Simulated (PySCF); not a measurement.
# [La(H2O)3]3+: forces at shaken geometries

How stiff is [La(H2O)3]3+? Its atoms are displaced at random by several amounts. The structure is generated, not taken from experiment.

Method: r2SCAN, La lcecp-1-SVP with ECP46, O def2-SVP, H def2-SVP; scalar-relativistic core potentials, no spin–orbit coupling; program: PySCF 2.14.0.

3 further runs of the same task are left out: 2 for a known fault of the program, 1 that didn't finish.

## 1. The system as given

10 atoms, charge 3, spin multiplicity 1.

Bond lengths: La1–O2 2.416 Å, La1–O5 2.416 Å, La1–O8 2.416 Å, O2–H3 0.988 Å, O2–H4 0.988 Å, O5–H6 0.988 Å, O5–H7 0.988 Å, O8–H9 0.988 Å, O8–H10 0.988 Å. Angles: O2–La1–O5 120.0°, O2–La1–O8 120.0°, O5–La1–O8 120.0°, La1–O2–H3 128.7°, La1–O2–H4 128.7°, H3–O2–H4 102.5°, La1–O5–H6 128.7°, La1–O5–H7 128.7°, H6–O5–H7 102.5°, La1–O8–H9 128.7°, La1–O8–H10 128.7°, H9–O8–H10 102.5°.

Geometry (Å):

```xyz
10

La    0.0000    0.0000    0.0000
O     2.4155    0.0000    0.0000
H     3.0337   -0.7554    0.1536
H     3.0337    0.7554   -0.1536
O    -1.2078    2.0919    0.0000
H    -0.8627    3.0050    0.1536
H    -2.1711    2.2496   -0.1536
O    -1.2078   -2.0919    0.0000
H    -2.1711   -2.2496    0.1536
H    -0.8626   -3.0050   -0.1536
```

Formal oxidation states: La +3. The 4f shell is empty and lies in the core potential. An earlier session relaxed this geometry at r2SCAN, La lcecp-1-SVP with ECP46, O def2-SVP, H def2-SVP (singlet, point group D3).

Its energy there is -259.553059 Eh.

## 2. Atoms moved at random, σ = 0.03 Å

File run.py (the lines that set the calculation):

```python
mol = gto.M(atom='''
La    -0.00289    -0.00703     0.02794
O      2.39130     0.02666    -0.00197
H      3.05862    -0.74055     0.12263
H      3.05571     0.75124    -0.20189
O     -1.24679     2.00470     0.06284
H     -0.85326     2.96329     0.17276
H     -2.18166     2.27364    -0.14095
O     -1.18977    -2.08810    -0.02455
H     -2.19401    -2.23069     0.14246
H     -0.83725    -2.95317    -0.15927''',
    basis={'La': 'lcecp-1-SVP', 'O': 'def2-SVP', 'H': 'def2-SVP'},
    ecp={'La': 'lcecp-1-SVP'},
    charge=3, spin=0)
mf = dft.RKS(mol, xc='R2SCAN')
mf.grids.atom_grid = (50, 194)  # f atoms: unpruned, at least (60, 302)
mf = mf.density_fit()  # fitting sets: La AutoAux, O def2-universal-JKFIT, H def2-universal-JKFIT
mf.conv_tol = 1e-08; mf.max_cycle = 55
mf.kernel(dm0)  # dm0: the density of the relaxed state
```

Command:

```bash
$ OMP_NUM_THREADS=2 python run.py
```

Log:

```text
init E= -259.460711967084
  HOMO = -0.861199179698658  LUMO = -0.627125813559435  gap/eV = 6.36946
cycle= 1 E= -259.543533270003  delta_E= -0.0828  |g|= 0.0769  |ddm|= 0.204
  HOMO = -0.834704534897002  LUMO = -0.611884986100624  gap/eV = 6.06323
cycle= 2 E= -259.541326273922  delta_E= 0.00221  |g|= 0.133  |ddm|= 0.135
  HOMO = -0.848107018737581  LUMO = -0.611490791008776  gap/eV = 6.43866
cycle= 3 E= -259.544757616312  delta_E= -0.00343  |g|= 0.00892  |ddm|= 0.0858
  HOMO = -0.848072771210133  LUMO = -0.612087886166847  gap/eV = 6.42148
cycle= 4 E= -259.544772459994  delta_E= -1.48e-05  |g|= 0.00107  |ddm|= 0.00751
  HOMO = -0.848107796752216  LUMO = -0.612135778685614  gap/eV = 6.42113
cycle= 5 E= -259.544772617239  delta_E= -1.57e-07  |g|= 0.000626  |ddm|= 0.00102
  HOMO = -0.848178628245447  LUMO = -0.612137135333583  gap/eV = 6.42302
cycle= 6 E= -259.54477268952  delta_E= -7.23e-08  |g|= 0.000141  |ddm|= 0.000459
  HOMO = -0.84816985311953  LUMO = -0.61213782253082  gap/eV = 6.42276
cycle= 7 E= -259.54477269365  delta_E= -4.13e-09  |g|= 1.97e-05  |ddm|= 0.000129
  HOMO = -0.848172022840343  LUMO = -0.612138149641011  gap/eV = 6.42281
Extra cycle  E= -259.544772693632  delta_E= 1.73e-11  |g|= 2.34e-05  |ddm|= 4.13e-05
converged SCF energy = -259.544772693632
```

Wall time 13 s (2 threads of AMD EPYC 7R43 (Zen 3), shared host).

Result: E = -259.544773 Eh (+0.225 eV from the relaxed state), HOMO -23.08 eV, LUMO -16.66 eV, Mulliken charge on La1 +2.06 e, largest force component 2.649 eV/Å. The large-core potential holds the 4f shell empty.

| atom | Fx | Fy | Fz (eV/Å) |
| --- | --- | --- | --- |
| La1 | 0.086 | -0.179 | 0.033 |
| O2 | 1.842 | -0.686 | -0.073 |
| H3 | -1.098 | 0.804 | -0.066 |
| H4 | -0.629 | -0.142 | 0.119 |
| O5 | 0.450 | 2.649 | -0.048 |
| H6 | -0.515 | -1.805 | -0.061 |
| H7 | -0.035 | -0.463 | 0.072 |
| O8 | -2.324 | 1.998 | 0.660 |
| H9 | 1.570 | -0.001 | -0.312 |
| H10 | 0.653 | -2.175 | -0.324 |

## 3. Atoms moved at random, σ = 0.03 Å

File run.py (the lines that set the calculation):

```python
mol = gto.M(atom='''
La     0.02711     0.06944     0.02460
O      2.39905    -0.03804    -0.01446
H      3.08008    -0.79191     0.15210
H      3.00298     0.71959    -0.21796
O     -1.16094     2.06790    -0.03436
H     -0.88979     3.03153     0.12979
H     -2.18625     2.24716    -0.17167
O     -1.22659    -2.10270     0.08619
H     -2.18884    -2.20138     0.19986
H     -0.85680    -3.00158    -0.15409''',
    basis={'La': 'lcecp-1-SVP', 'O': 'def2-SVP', 'H': 'def2-SVP'},
    ecp={'La': 'lcecp-1-SVP'},
    charge=3, spin=0)
mf = dft.RKS(mol, xc='R2SCAN')
mf.grids.atom_grid = (50, 194)  # f atoms: unpruned, at least (60, 302)
mf = mf.density_fit()  # fitting sets: La AutoAux, O def2-universal-JKFIT, H def2-universal-JKFIT
mf.conv_tol = 1e-08; mf.max_cycle = 55
mf.kernel(dm0)  # dm0: the density of the relaxed state
```

Command:

```bash
$ OMP_NUM_THREADS=2 python run.py
```

Log:

```text
init E= -259.429497339428
  HOMO = -0.855167214764432  LUMO = -0.636190733178978  gap/eV = 5.95865
cycle= 1 E= -259.542961583925  delta_E= -0.113  |g|= 0.0824  |ddm|= 0.234
  HOMO = -0.821058670046451  LUMO = -0.614980856536064  gap/eV = 5.60766
cycle= 2 E= -259.540458046436  delta_E= 0.0025  |g|= 0.142  |ddm|= 0.135
  HOMO = -0.829361940854703  LUMO = -0.614553895715663  gap/eV = 5.84522
cycle= 3 E= -259.544302057433  delta_E= -0.00384  |g|= 0.00963  |ddm|= 0.0903
  HOMO = -0.829808149463862  LUMO = -0.615242016365164  gap/eV = 5.83864
cycle= 4 E= -259.54432121109  delta_E= -1.92e-05  |g|= 0.00206  |ddm|= 0.0106
  HOMO = -0.829704979139379  LUMO = -0.615335368395082  gap/eV = 5.83329
cycle= 5 E= -259.544321903941  delta_E= -6.93e-07  |g|= 0.00118  |ddm|= 0.00235
  HOMO = -0.829823276623955  LUMO = -0.615346456768535  gap/eV = 5.83621
cycle= 6 E= -259.544322167305  delta_E= -2.63e-07  |g|= 0.000233  |ddm|= 0.00084
  HOMO = -0.829828400372744  LUMO = -0.615344770858144  gap/eV = 5.83640
cycle= 7 E= -259.544322179043  delta_E= -1.17e-08  |g|= 1.39e-05  |ddm|= 0.000211
  HOMO = -0.829828968071592  LUMO = -0.6153460215054  gap/eV = 5.83638
cycle= 8 E= -259.544322179083  delta_E= -4e-11  |g|= 3.22e-06  |ddm|= 1.57e-05
  HOMO = -0.829828376203388  LUMO = -0.615345836205756  gap/eV = 5.83637
Extra cycle  E= -259.544322179085  delta_E= -2.22e-12  |g|= 3.1e-06  |ddm|= 4.4e-06
converged SCF energy = -259.544322179085
```

Run time: 10 s. Hardware: 2 threads of AMD EPYC 7R43 (Zen 3), shared host.

It gives: E = -259.544322 Eh (+0.238 eV from the relaxed state), HOMO -22.58 eV, LUMO -16.74 eV, Mulliken charge on La1 +2.06 e, largest force component 2.408 eV/Å. The large-core potential holds the 4f shell empty.

| atom | Fx | Fy | Fz (eV/Å) |
| --- | --- | --- | --- |
| La1 | -0.223 | -1.264 | 0.082 |
| O2 | 1.446 | -0.866 | 0.177 |
| H3 | -1.118 | 1.016 | -0.217 |
| H4 | -0.003 | -0.041 | 0.020 |
| O5 | -2.408 | 2.232 | -0.024 |
| H6 | 0.106 | -0.929 | -0.151 |
| H7 | 1.941 | -0.643 | 0.184 |
| O8 | 1.271 | 0.415 | -0.445 |
| H9 | -0.411 | -0.441 | 0.073 |
| H10 | -0.601 | 0.520 | 0.301 |

## 4. Atoms moved at random, σ = 0.15 Å

File run.py (the lines that set the calculation):

```python
mol = gto.M(atom='''
La     0.06683    -0.06529    -0.13257
O      2.51978     0.11892     0.27340
H      3.08714    -0.80018     0.13680
H      2.87586     0.76490    -0.06917
O     -1.21042     2.24125    -0.05927
H     -1.00570     2.77124     0.19131
H     -2.27296     2.14583    -0.16327
O     -1.10381    -2.08537     0.08037
H     -2.17572    -2.22981     0.14704
H     -0.78098    -2.86149    -0.40464''',
    basis={'La': 'lcecp-1-SVP', 'O': 'def2-SVP', 'H': 'def2-SVP'},
    ecp={'La': 'lcecp-1-SVP'},
    charge=3, spin=0)
mf = dft.RKS(mol, xc='R2SCAN')
mf.grids.atom_grid = (50, 194)  # f atoms: unpruned, at least (60, 302)
mf = mf.density_fit()  # fitting sets: La AutoAux, O def2-universal-JKFIT, H def2-universal-JKFIT
mf.conv_tol = 1e-08; mf.max_cycle = 55
mf.kernel(dm0)  # dm0: the density of the relaxed state
```

Command:

```bash
$ OMP_NUM_THREADS=2 python run.py
```

Log:

```text
init E= -259.092570021758
  HOMO = -0.889057594789918  LUMO = -0.677914462012377  gap/eV = 5.74550
cycle= 1 E= -259.147040102769  delta_E= -0.0545  |g|= 0.31  |ddm|=  1.1
  HOMO = -0.785306673204275  LUMO = -0.643793390705827  gap/eV = 3.85077
cycle= 2 E= -259.107610323577  delta_E= 0.0394  |g|= 0.535  |ddm|= 0.559
  HOMO = -0.839223317015446  LUMO = -0.635823891463441  gap/eV = 5.53478
cycle= 3 E= -259.164374764568  delta_E= -0.0568  |g|= 0.0496  |ddm|= 0.407
  HOMO = -0.835397638186713  LUMO = -0.639558912070674  gap/eV = 5.32904
cycle= 4 E= -259.16491924583  delta_E= -0.000544  |g|= 0.00594  |ddm|= 0.0466
  HOMO = -0.833995223109504  LUMO = -0.639829219937538  gap/eV = 5.28353
cycle= 5 E= -259.164921409371  delta_E= -2.16e-06  |g|= 0.00527  |ddm|= 0.00792
  HOMO = -0.834593931129824  LUMO = -0.639820956342832  gap/eV = 5.30004
cycle= 6 E= -259.164926699631  delta_E= -5.29e-06  |g|= 0.000461  |ddm|= 0.00354
  HOMO = -0.834615843333928  LUMO = -0.639755184550112  gap/eV = 5.30243
cycle= 7 E= -259.164926755972  delta_E= -5.63e-08  |g|= 0.000134  |ddm|= 0.000648
  HOMO = -0.834621805056525  LUMO = -0.639758000285455  gap/eV = 5.30251
cycle= 8 E= -259.164926758476  delta_E= -2.5e-09  |g|= 7.39e-05  |ddm|= 0.000121
  HOMO = -0.83464315611155  LUMO = -0.639760902692948  gap/eV = 5.30302
Extra cycle  E= -259.164926755814  delta_E= 2.66e-09  |g|= 0.000138  |ddm|= 0.000141
converged SCF energy = -259.164926755814
```

Wall time 13 s (2 threads of AMD EPYC 7R43 (Zen 3), shared host).

Read off: E = -259.164927 Eh (+10.562 eV from the relaxed state), HOMO -22.71 eV, LUMO -17.41 eV, Mulliken charge on La1 +2.08 e, largest force component 64.117 eV/Å. The large-core potential holds the 4f shell empty.

| atom | Fx | Fy | Fz (eV/Å) |
| --- | --- | --- | --- |
| La1 | 0.286 | 1.734 | 0.477 |
| O2 | -6.639 | -15.048 | 4.934 |
| H3 | -0.982 | 3.449 | 0.642 |
| H4 | 7.473 | 11.461 | -5.887 |
| O5 | -26.042 | -64.117 | -29.305 |
| H6 | 22.826 | 61.704 | 28.826 |
| H7 | 3.394 | 1.407 | 0.493 |
| O8 | -3.322 | 0.440 | -0.224 |
| H9 | 3.020 | 0.062 | 0.073 |
| H10 | -0.014 | -1.093 | -0.029 |

## 5. The displacements side by side

| σ (Å) | energy rise (eV) | harmonic estimate −½ F·u (eV) | largest force component (eV/Å) |
| --- | --- | --- | --- |
| 0.03 | 0.225 | 0.231 | 2.65 |
| 0.03 | 0.238 | 0.237 | 2.41 |
| 0.15 | 10.562 | 14.234 | 64.12 |

Every displacement raises the energy. For a harmonic well the rise equals −½ F·u; the two differ by at most 35 % here (a move with σ = 0.15 Å), from anharmonicity, the grid and the small forces left at the relaxed point. The bases are small and lack diffuse functions. Spin–orbit coupling is left out.
